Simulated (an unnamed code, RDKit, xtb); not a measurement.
# Isomers of C5H7NOSi, a sample narrowed down

Which of a sample of isomers of C5H7NOSi is the most stable in the gas at 298.15 K, and what are its properties? The sample is small against all isomers, and the most stable one of this formula need not be in it.

Plan: many cheap relaxations first (GFN2-xTB), then density-functional screening, relaxation at B3LYP/def2-SVP, vibrations (at GFN2-xTB) and a final energy. The numbers are computed, not measured.

**1. Candidates**

Isomers were taken from a list of plausible structures; this is a sample, not all of them. That gives 14 candidates.

| label | SMILES | spin |
| --- | --- | --- |
| c093 | C=N[C@@H]1C=CC(=O)[SiH2]1 | singlet |
| c147 | CO[SiH2]C1=C[C@@H]1C#N | singlet |
| c258 | C=C/C=C\O[SiH2]C#N | singlet |
| c274 | N=C[SiH2]c1ccco1 | singlet |
| c301 | [SiH3]Oc1cccnc1 | singlet |
| c410 | C/C=C\[Si@H](C#N)C=O | singlet |
| c461 | N#C[C@@H]1C=CCO[SiH2]1 | singlet |
| c510 | C#C[SiH2]C(=C)NC=O | singlet |
| c569 | C#CC(=C)N([SiH3])C=O | singlet |
| c636 | N#C[C@@H]1[C@@H]([SiH3])[C@@H]1C=O | singlet |
| c663 | CO/C=C1/C[Si@@H]1C#N | singlet |
| c823 | N#C[Si@@H]1CC=COC1 | singlet |
| c901 | O=CNC1=C[SiH2]C=C1 | singlet |
| c974 | O=C=C1CC=N[SiH2]C1 | singlet |

Candidates are built by distance geometry, with a force field where one applies, in up to four conformers (letters a to d).

**2. Cheap relaxation of all starts**

All 30 starts are relaxed the same way. One of them, c274b (taken from a list of plausible isomers, embedded by distance geometry and MMFF94), in full:

Contents of start.xyz:

```xyz
15
c274b
C     -2.956352     0.828683    -0.462901
C     -0.461053    -0.956860    -0.961020
C      0.351836    -2.070346    -1.231304
C      1.521486    -1.974854    -0.426417
C      1.401150    -0.805050     0.247833
N     -2.352766     1.400500     0.593390
O      0.218410    -0.170357    -0.068420
Si    -2.122888    -0.390986    -1.597717
H     -1.397837     1.049817     0.679334
H     -3.972242     1.072429    -0.673123
H     -1.927336     0.231572    -2.995031
H     -2.966386    -1.573072    -1.814531
H      0.094771    -2.856836    -1.918602
H      2.347472    -2.633534    -0.424744
H      2.000954    -0.308756     0.968425
```

On the command line:

```console
$ xtb start.xyz --gfn 2 --opt
```

What it wrote, cut to the lines that bear on the results:

```text
* xtb version 6.7.1
[...]
          :  # basis functions                  45          :
[...]
          :  # electrons                        42          :
[...]
          :  Hamiltonian                  GFN2-xTB          :
[...]
          :  net charge                          0          :
          :  unpaired electrons                  0          :
[...]
   *** convergence criteria satisfied after 14 iterations ***
[...]
   *** GEOMETRY OPTIMIZATION CONVERGED AFTER 19 ITERATIONS ***
[...]
   *** convergence criteria satisfied after 3 iterations ***
[...]
         ::                     SUMMARY                     ::
         :::::::::::::::::::::::::::::::::::::::::::::::::::::
         :: total energy             -22.920880417439 Eh    ::
         :: gradient norm              0.000723725705 Eh/a0 ::
         :: HOMO-LUMO gap              2.584488377390 eV    ::
         ::.................................................::
         :: SCC energy               -23.234470422475 Eh    ::
         :: -> isotropic ES            0.028248737789 Eh    ::
         :: -> anisotropic ES          0.002174551259 Eh    ::
         :: -> anisotropic XC          0.015829740353 Eh    ::
         :: -> dispersion             -0.011552263534 Eh    ::
         :: repulsion energy           0.313590005036 Eh    ::
         :: add. restraining           0.000000000000 Eh    ::
         :: total charge              -0.000000000000 e     ::
         :::::::::::::::::::::::::::::::::::::::::::::::::::::
[...]
        21        2.0000           -0.3577752              -9.7356 (HOMO)
        22                         -0.2627970              -7.1511 (LUMO)
[...]
     #   Z          covCN         q      C6AA      α(0)
     1   6          2.708    -0.014    28.342     8.714
     2   6          2.984    -0.005    28.151     8.703
     3   6          3.031    -0.061    29.496     8.908
     4   6          3.003    -0.061    29.502     8.910
     5   6          3.057     0.073    26.309     8.412
     6   7          1.776    -0.289    28.318     7.880
     7   8          1.735    -0.197    17.281     5.613
     8  14          3.599     0.430    99.857    19.194
     9   1          0.860     0.147     1.424     1.869
    10   1          0.924     0.034     2.536     2.490
    11   1          0.917    -0.073     4.717     3.397
    12   1          0.918    -0.086     5.108     3.535
    13   1          0.926     0.027     2.622     2.532
    14   1          0.926     0.035     2.516     2.480
[...]
molecular dipole:
                 x           y           z       tot (Debye)
 q only:        0.022      -0.371      -0.569
   full:        0.398      -0.550      -0.616       2.330
molecular quadrupole (traceless):
[...]
          | TOTAL ENERGY              -22.920880417439 Eh   |
          | GRADIENT NORM               0.000723725705 Eh/α |
          | HOMO-LUMO GAP               2.584488377390 eV   |
           -------------------------------------------------
[...]
```

**3. Distinct minima at GFN2-xTB**

30 of the 30 relaxations converged; 1 ended on a minimum already found. 29 distinct structures remain, the lowest 22 here:

| label | start | SMILES after | spin | energy (kcal/mol) |
| --- | --- | --- | --- | --- |
| c301a | drawn | [SiH3]Oc1cccnc1 | singlet | 0.0 |
| c301b | drawn | [SiH3]Oc1cccnc1 | singlet | 0.1 |
| c461a | drawn | N#C[C@@H]1C=CCO[SiH2]1 | singlet | 38.0 |
| c974a | drawn | O=C=C1CC=N[SiH2]C1 | singlet | 54.5 |
| c258a | drawn | C=C/C=C\O[SiH2]C#N | singlet | 64.4 |
| c258b | drawn | C=C/C=C\O[SiH2]C#N | singlet | 64.5 |
| c569c | drawn | C#CC(=C)N([SiH3])C=O | singlet | 65.8 |
| c901a | drawn | O=CNC1=C[SiH2]C=C1 | singlet | 65.8 |
| c569b | drawn | C#CC(=C)N([SiH3])C=O | singlet | 66.3 |
| c569a | drawn | C#CC(=C)N([SiH3])C=O | singlet | 70.6 |
| c274b | drawn | N=C[SiH2]c1ccco1 | singlet | 74.1 |
| c274c | drawn | N=C[SiH2]c1ccco1 | singlet | 74.3 |
| c274a | drawn | N=C[SiH2]c1ccco1 | singlet | 75.3 |
| c636a | drawn | N#C[C@@H]1[C@@H]([SiH3])[C@@H]1C=O | singlet | 82.3 |
| c147a | drawn | CO[SiH2]C1=C[C@@H]1C#N | singlet | 83.4 |
| c147b | drawn | CO[SiH2]C1=C[C@@H]1C#N | singlet | 83.4 |
| c147c | drawn | CO[SiH2]C1=C[C@@H]1C#N | singlet | 84.2 |
| c147d | drawn | CO[SiH2]C1=C[C@@H]1C#N | singlet | 84.3 |
| c093b | drawn | C=N[C@@H]1C=CC(=O)[SiH2]1 | singlet | 85.6 |
| c093a | drawn | C=N[C@@H]1C=CC(=O)[SiH2]1 | singlet | 86.1 |
| c823a | drawn | N#C[Si@@H]1CC=COC1 | singlet | 87.9 |
| c510a | drawn | C#C[SiH2]C(=C)NC=O | singlet | 92.7 |

**4. Single points on the low minima**

A choice of the minima (the low ones first, few conformers of a pattern, up to a cap) and the lowest that fell apart get a single point at r2SCAN-D4/def2-SVP on the tight-binding geometry, and one at HF/STO-3G for comparison. The lowest singlets are also tried as triplets at the same geometry (label ending in t). The first, c301a:

Contents of input.yaml:

```yaml
crystal:
  periodic: [false, false, false]
  atoms:
    - {symbol: C, position_ang: [-1.624072, 0.189896, -0.194471]}
    - {symbol: C, position_ang: [-2.812396, 0.092817, 0.529027]}
    - {symbol: C, position_ang: [-2.746267, -0.113415, 1.894670]}
    - {symbol: C, position_ang: [-1.497470, -0.216190, 2.489943]}
    - {symbol: C, position_ang: [-0.426571, 0.072090, 0.508233]}
    - {symbol: "N", position_ang: [-0.367509, -0.124987, 1.810456]}
    - {symbol: O, position_ang: [-1.682317, 0.390155, -1.520525]}
    - {symbol: Si, position_ang: [-0.557388, 0.564406, -2.687863]}
    - {symbol: H, position_ang: [-1.453945, 0.744274, -3.817014]}
    - {symbol: H, position_ang: [0.289886, 1.726590, -2.418976]}
    - {symbol: H, position_ang: [0.276451, -0.634215, -2.785072]}
    - {symbol: H, position_ang: [-3.756442, 0.180670, 0.011915]}
    - {symbol: H, position_ang: [-3.647311, -0.193283, 2.483209]}
    - {symbol: H, position_ang: [-1.391860, -0.379130, 3.553537]}
    - {symbol: H, position_ang: [0.519755, 0.142515, -0.012398]}
basis:
  gaussian:
    orbitals: def2-SVP
hamiltonian:
  xc: {name: r2SCAN}
  dispersion: d4
scf:
  lower_state_search: "off"
```

On the command line:

```console
$ dft run input.yaml --threads 4 --pin off --max-ram 7830MiB --events-out events.jsonl --progress --plain --runs-dir runs
```

What it wrote, cut to the lines that bear on the results:

```text
Warning: RAYON_NUM_THREADS=4 ignored (pool sized by the plan → 4); use --threads N
Functional definition: r2SCAN
  name "r2SCAN"
[...]
1707 factors; their error is unknown
[...]
mean field -16699.15151136 eV, -613.6824989509 hartree, gradient 5.6e-6 eV, S^2 0.000000; 0 other end points of the search recorded, 0 dependent functions left out
reference -16699.15152316 eV, -613.6824993847 hartree; 33, 33 occupied and 118, 118 virtual orbitals, 1707 factors
Total energy: -16699.26222793 eV, -613.6865677100 hartree
Checks for a lower state left out: stability, starts, cluster_reference, orbital_swaps, neighbouring_geometries, increment
```

Wall time 2.1 s (4 threads of Arm Neoverse V1, shared host); peak memory 0.2 GiB.

Relative energies in kcal/mol, each column from its lowest structure that stays in one piece:

| label | SMILES | spin | GFN2-xTB | HF/STO-3G | r2SCAN-D4/def2-SVP |
| --- | --- | --- | --- | --- | --- |
| c301a | [SiH3]Oc1cccnc1 | singlet | 0.0 | 0.0 | 0.0 |
| c301b | [SiH3]Oc1cccnc1 | singlet | 0.1 | 0.3 | 0.3 |
| c461a | N#C[C@@H]1C=CCO[SiH2]1 | singlet | 38.0 | 0.9 | 20.6 |
| c974a | O=C=C1CC=N[SiH2]C1 | singlet | 54.5 | 22.9 | 29.7 |
| c301at | [SiH3]Oc1cccnc1 | triplet | – | – | 92.8 |
| c461at | N#C[C@@H]1C=CCO[SiH2]1 | triplet | – | – | 115.4 |

**5. Relaxing the best candidates**

3 candidates are relaxed at B3LYP/def2-SVP (chosen among the lowest in one piece, one conformer a pattern). The first, c301a:

Changes to input.yaml since step 4:

```diff
@@ -8,3 +8,3 @@
     - {symbol: C, position_ang: [-0.426571, 0.072090, 0.508233]}
-    - {symbol: "N", position_ang: [-0.367509, -0.124987, 1.810456]}
+    - {symbol: N, position_ang: [-0.367509, -0.124987, 1.810456]}
     - {symbol: O, position_ang: [-1.682317, 0.390155, -1.520525]}
@@ -19,8 +19,5 @@
 basis:
-  gaussian:
-    orbitals: def2-SVP
-hamiltonian:
-  xc: {name: r2SCAN}
-  dispersion: d4
-scf:
-  lower_state_search: "off"
+  gaussian: {orbitals: def2-SVP}
+relax: {f_tol: 0.006}
+hamiltonian: {xc: {name: B3LYP}}
+scf: {lower_state_search: "off"}
```

On the command line:

```console
$ dft run input.yaml --threads 4 --pin off --max-ram 7830MiB --events-out events.jsonl --progress --plain --runs-dir runs
```

What it wrote, cut to the lines that bear on the results:

```text
Warning: RAYON_NUM_THREADS=4 ignored (pool sized by the plan → 4); use --threads N
[...]
Functional definition: B3LYP
  name "B3LYP"
[...]
1693 factors; integrals over basis functions are off by at most 4.0e-4 eV
[...]
mean field -16705.48416049 eV, -613.9152195143 hartree, gradient 2.3e-6 eV, S^2 0.000000; 0 other end points of the search recorded, 0 dependent functions left out
[...]
reference -16705.48444875 eV, -613.9152301076 hartree; 33, 33 occupied and 118, 118 virtual orbitals, 1693 factors
relax step   1: F+E_penalty+E_count = -16705.48416049 eV  Δ(F+E_penalty+E_count) = +0.000e0 eV  max|allowed force component| = 1.129e0 eV/Å  Δτ_max = 0.0000 Å  (17 SCF iters, accepted)
[...]
relax step   7: F+E_penalty+E_count = -16705.64501406 eV  Δ(F+E_penalty+E_count) = -1.287e-4 eV  max|allowed force component| = 7.071e-3 eV/Å  Δτ_max = 0.0030 Å  (15 SCF iters, accepted)
[...]
Atom 6 at    -1.753292     0.395346    -1.526330 Å, force    -0.000222     0.000192     0.000150 eV/Å
Atom 7 at    -0.560217     0.566497    -2.704362 Å, force    -0.000118    -0.000117     0.000125 eV/Å
Atom 8 at    -1.303287     0.766313    -3.972158 Å, force    -0.000053    -0.000027    -0.000192 eV/Å
Atom 9 at     0.302036     1.745841    -2.409436 Å, force     0.000152     0.000099     0.000021 eV/Å
Atom 10 at     0.283608    -0.659820    -2.777956 Å, force     0.000091    -0.000157    -0.000035 eV/Å
Atom 11 at    -3.806904     0.175436     0.046659 Å, force     0.000173    -0.000052     0.000321 eV/Å
Atom 12 at    -3.647233    -0.205632     2.545909 Å, force     0.000352     0.000074    -0.000126 eV/Å
Atom 13 at    -1.373615    -0.385297     3.591479 Å, force    -0.000291    -0.000097    -0.000131 eV/Å
Atom 14 at     0.507369     0.151506    -0.059663 Å, force     0.000177     0.000115    -0.000531 eV/Å
Dipole moment:    -0.228568     0.041003    -0.252815 e Å
Checks for a lower state left out: stability, starts, cluster_reference, orbital_swaps, neighbouring_geometries, increment
```

It took 21 s on 4 threads of Arm Neoverse V1, shared host; peak memory 0.41 GiB.

Energy change by step (eV): 0.0000, -0.1408, -0.1566, -0.1589, -0.1606, -0.1607, -0.1609, -0.1609.

After the run. Bond lengths: C1–C2 1.401 Å, C2–C3 1.393 Å, C3–C4 1.400 Å, C1–C5 1.406 Å, C4–N6 1.334 Å, C5–N6 1.332 Å, C1–O7 1.356 Å, O7–Si8 1.685 Å, Si8–H9 1.483 Å, Si8–H10 1.490 Å, Si8–H11 1.490 Å, C2–H12 1.092 Å, C3–H13 1.093 Å, C4–H14 1.096 Å, C5–H15 1.098 Å. Some angles: C1–C2–C3 118.5°, C2–C1–C5 118.1°, C2–C1–O7 118.7°, C5–C1–O7 123.3°, C2–C3–C4 118.9°, C3–C4–N6 122.7°, C1–C5–N6 123.2°, C4–N6–C5 118.6°, C1–O7–Si8 131.1°, C1–C2–H12 119.2°.

**6. The relaxed candidates**

| label | spin | r2SCAN-D4/def2-SVP (kcal/mol) | B3LYP/def2-SVP, relaxed (kcal/mol) | time |
| --- | --- | --- | --- | --- |
| c301a | singlet | 0.0 | 0.0 | 21 s |
| c461a | singlet | 20.6 | 19.5 | 45 s |
| c974a | singlet | 29.7 | 32.9 | 32 s |

c301a: Bond lengths: C1–C2 1.401 Å, C2–C3 1.393 Å, C3–C4 1.400 Å, C1–C5 1.406 Å, C4–N6 1.334 Å, C5–N6 1.332 Å, C1–O7 1.356 Å, O7–Si8 1.685 Å, Si8–H9 1.483 Å, Si8–H10 1.490 Å, Si8–H11 1.490 Å, C2–H12 1.092 Å, C3–H13 1.093 Å, C4–H14 1.096 Å, C5–H15 1.098 Å. Some angles: C1–C2–C3 118.5°, C2–C1–C5 118.1°, C2–C1–O7 118.7°, C5–C1–O7 123.3°, C2–C3–C4 118.9°, C3–C4–N6 122.7°, C1–C5–N6 123.2°, C4–N6–C5 118.6°, C1–O7–Si8 131.1°, C1–C2–H12 119.2°.

c461a: Bond lengths: C1–C2 1.462 Å, C2–C3 1.527 Å, C3–C4 1.340 Å, C4–C5 1.504 Å, C1–N6 1.160 Å, C5–O7 1.411 Å, C2–Si8 1.917 Å, O7–Si8 1.665 Å, C2–H9 1.105 Å, C3–H10 1.095 Å, C4–H11 1.096 Å, C5–H12 1.109 Å, C5–H13 1.107 Å, Si8–H14 1.481 Å, Si8–H15 1.492 Å. Some angles: C1–C2–C3 112.0°, C1–C2–Si8 112.4°, C3–C2–Si8 108.1°, C2–C1–N6 178.8°, C2–C3–C4 125.9°, C3–C4–C5 128.4°, C4–C5–O7 116.1°, C5–O7–Si8 124.2°, C2–Si8–O7 104.5°, C1–C2–H9 107.1°.

c974a: Bond lengths: C1–C2 1.322 Å, C2–C3 1.518 Å, C3–C4 1.525 Å, C2–C5 1.527 Å, C4–N6 1.267 Å, C1–O7 1.169 Å, C5–Si8 1.902 Å, N6–Si8 1.764 Å, C3–H9 1.111 Å, C3–H10 1.103 Å, C4–H11 1.111 Å, Si8–H12 1.491 Å, Si8–H13 1.490 Å, C5–H14 1.101 Å, C5–H15 1.107 Å. Some angles: C1–C2–C3 119.8°, C1–C2–C5 120.9°, C3–C2–C5 119.2°, C2–C1–O7 179.6°, C2–C3–C4 114.6°, C3–C4–N6 128.1°, C2–C5–Si8 105.4°, C4–N6–Si8 123.1°, C5–Si8–N6 106.4°, C2–C3–H9 110.8°.

**7. Harmonic analysis of the finalists**

The lowest few in one piece go on as finalists. In this search the thermal terms come from GFN2-xTB at its own nearest minimum. The first, c301a:

Contents of start.xyz:

```xyz
15
c301a
C     -1.663159     0.191419    -0.189163
C     -2.844923     0.089087     0.556613
C     -2.748254    -0.120477     1.930511
C     -1.478973    -0.220638     2.513113
C     -0.438945     0.076484     0.492695
N     -0.351666    -0.123872     1.806759
O     -1.753292     0.395346    -1.526330
Si    -0.560217     0.566497    -2.704362
H     -1.303287     0.766313    -3.972158
H      0.302036     1.745841    -2.409436
H      0.283608    -0.659820    -2.777956
H     -3.806904     0.175436     0.046659
H     -3.647233    -0.205632     2.545909
H     -1.373615    -0.385297     3.591479
H      0.507369     0.151506    -0.059663
```

On the command line:

```console
$ xtb start.xyz --gfn 2 --ohess tight
```

What it wrote, cut to the lines that bear on the results:

```text
* xtb version 6.7.1
[...]
          :  # basis functions                  45          :
[...]
          :  # electrons                        42          :
[...]
          :  Hamiltonian                  GFN2-xTB          :
[...]
          :  net charge                          0          :
          :  unpaired electrons                  0          :
[...]
   *** convergence criteria satisfied after 13 iterations ***
[...]
   *** GEOMETRY OPTIMIZATION CONVERGED AFTER 9 ITERATIONS ***
[...]
   *** convergence criteria satisfied after 3 iterations ***
[...]
         ::                     SUMMARY                     ::
         :::::::::::::::::::::::::::::::::::::::::::::::::::::
         :: total energy             -23.039043956038 Eh    ::
         :: gradient norm              0.000089470977 Eh/a0 ::
         :: HOMO-LUMO gap              3.253325335946 eV    ::
         ::.................................................::
         :: SCC energy               -23.359084885363 Eh    ::
         :: -> isotropic ES            0.035645985641 Eh    ::
         :: -> anisotropic ES          0.002403537927 Eh    ::
         :: -> anisotropic XC          0.013090804457 Eh    ::
         :: -> dispersion             -0.012087047570 Eh    ::
         :: repulsion energy           0.320040929325 Eh    ::
         :: add. restraining           0.000000000000 Eh    ::
         :: total charge               0.000000000000 e     ::
         :::::::::::::::::::::::::::::::::::::::::::::::::::::
[...]
        21        2.0000           -0.3717785             -10.1166 (HOMO)
        22                         -0.2522210              -6.8633 (LUMO)
[...]
molecular dipole:
                 x           y           z       tot (Debye)
 q only:       -0.066       0.045      -0.291
   full:       -0.476       0.054      -0.322       1.468
molecular quadrupole (traceless):
[...]
          | TOTAL ENERGY              -23.039043956040 Eh   |
          | TOTAL ENTHALPY            -22.925852677633 Eh   |
          | TOTAL FREE ENERGY         -22.967815766730 Eh   |
          | GRADIENT NORM               0.000089403840 Eh/α |
[...]
```

**8. Zero-point energy and free-energy terms**

As xtb prints them, at 298.15 K, with its own treatment of low modes:

| label | SMILES | spin | lowest mode (cm⁻¹) | zero-point (kcal/mol) | G − E (kcal/mol) |
| --- | --- | --- | --- | --- | --- |
| c301a | [SiH3]Oc1cccnc1 | singlet | 59 | 65.4 | 44.7 |
| c461a | N#C[C@@H]1C=CCO[SiH2]1 | singlet | 13 | 66.6 | 45.5 |
| c974a | O=C=C1CC=N[SiH2]C1 | singlet | 69 | 66.2 | 45.2 |

**9. The final energy**

Single points at CCSD(T)/def2-SVP + MP2/def2-TZVPP - MP2/def2-SVP on the refined geometries decide the order.

c301a, CCSD(T)/def2-SVP:

Contents of input.yaml:

```yaml
crystal:
  periodic: [false, false, false]
  atoms:
    - symbol: C
      position_ang: [-1.663159, 0.191419, -0.189163]
    - symbol: C
      position_ang: [-2.844923, 0.089087, 0.556613]
    - symbol: C
      position_ang: [-2.748254, -0.120477, 1.930511]
    - symbol: C
      position_ang: [-1.478973, -0.220638, 2.513113]
    - symbol: C
      position_ang: [-0.438945, 0.076484, 0.492695]
    - symbol: "N"
      position_ang: [-0.351666, -0.123872, 1.806759]
    - symbol: O
      position_ang: [-1.753292, 0.395346, -1.526330]
    - symbol: Si
      position_ang: [-0.560217, 0.566497, -2.704362]
    - symbol: H
      position_ang: [-1.303287, 0.766313, -3.972158]
    - symbol: H
      position_ang: [0.302036, 1.745841, -2.409436]
    - symbol: H
      position_ang: [0.283608, -0.659820, -2.777956]
    - symbol: H
      position_ang: [-3.806904, 0.175436, 0.046659]
    - symbol: H
      position_ang: [-3.647233, -0.205632, 2.545909]
    - symbol: H
      position_ang: [-1.373615, -0.385297, 3.591479]
    - symbol: H
      position_ang: [0.507369, 0.151506, -0.059663]
basis:
  gaussian: {orbitals: def2-SVP}
correlation: {method: ccsd_t, frozen_orbitals: {H: 0, C: 1, Si: 5, O: 1, "N": 1}}
```

On the command line:

```console
$ dft run input.yaml --threads 4 --pin off --max-ram 7830MiB --events-out events.jsonl --progress --plain --runs-dir runs
```

What it wrote, cut to the lines that bear on the results:

```text
Warning: RAYON_NUM_THREADS=4 ignored (pool sized by the plan → 4); use --threads N
Functional definition: HF
  name "HF"
[...]
1527 factors; integrals over basis functions are off by at most 1.5e-3 eV
[...]
mean field -16635.57371377 eV, -611.3460579842 hartree, gradient 1.7e-6 eV, S^2 0.000000; 0 other end points of the search recorded, 0 dependent functions left out; unrestricted orbitals would lower it
12 core orbitals not correlated: weight in the atoms' cores, before any rotation towards them, 1.000 or more for the frozen orbitals, at most 0.000 for the correlated occupied ones
reference -16635.57371377 eV, -611.3460579842 hartree; 21, 21 occupied and 118, 118 virtual orbitals, 1527 factors
second order -29.53642448 eV of doubles, -0.00000000 eV of singles
cycle   1  -29.79580627 eV  change   -2.6e-1 eV  update   1.4e-1
[...]
cycle   9  -30.91212333 eV  change   -2.1e-5 eV  update   4.7e-5
perturbative correction -1.24209776 eV, -0.0456462507 hartree
Total energy: -16667.72793486 eV, -612.5277038145 hartree
```

Run time: 38 s. Hardware: 4 threads of Arm Neoverse V1, shared host; peak memory 1.4 GiB.

(Continued in part 2 of 2.)
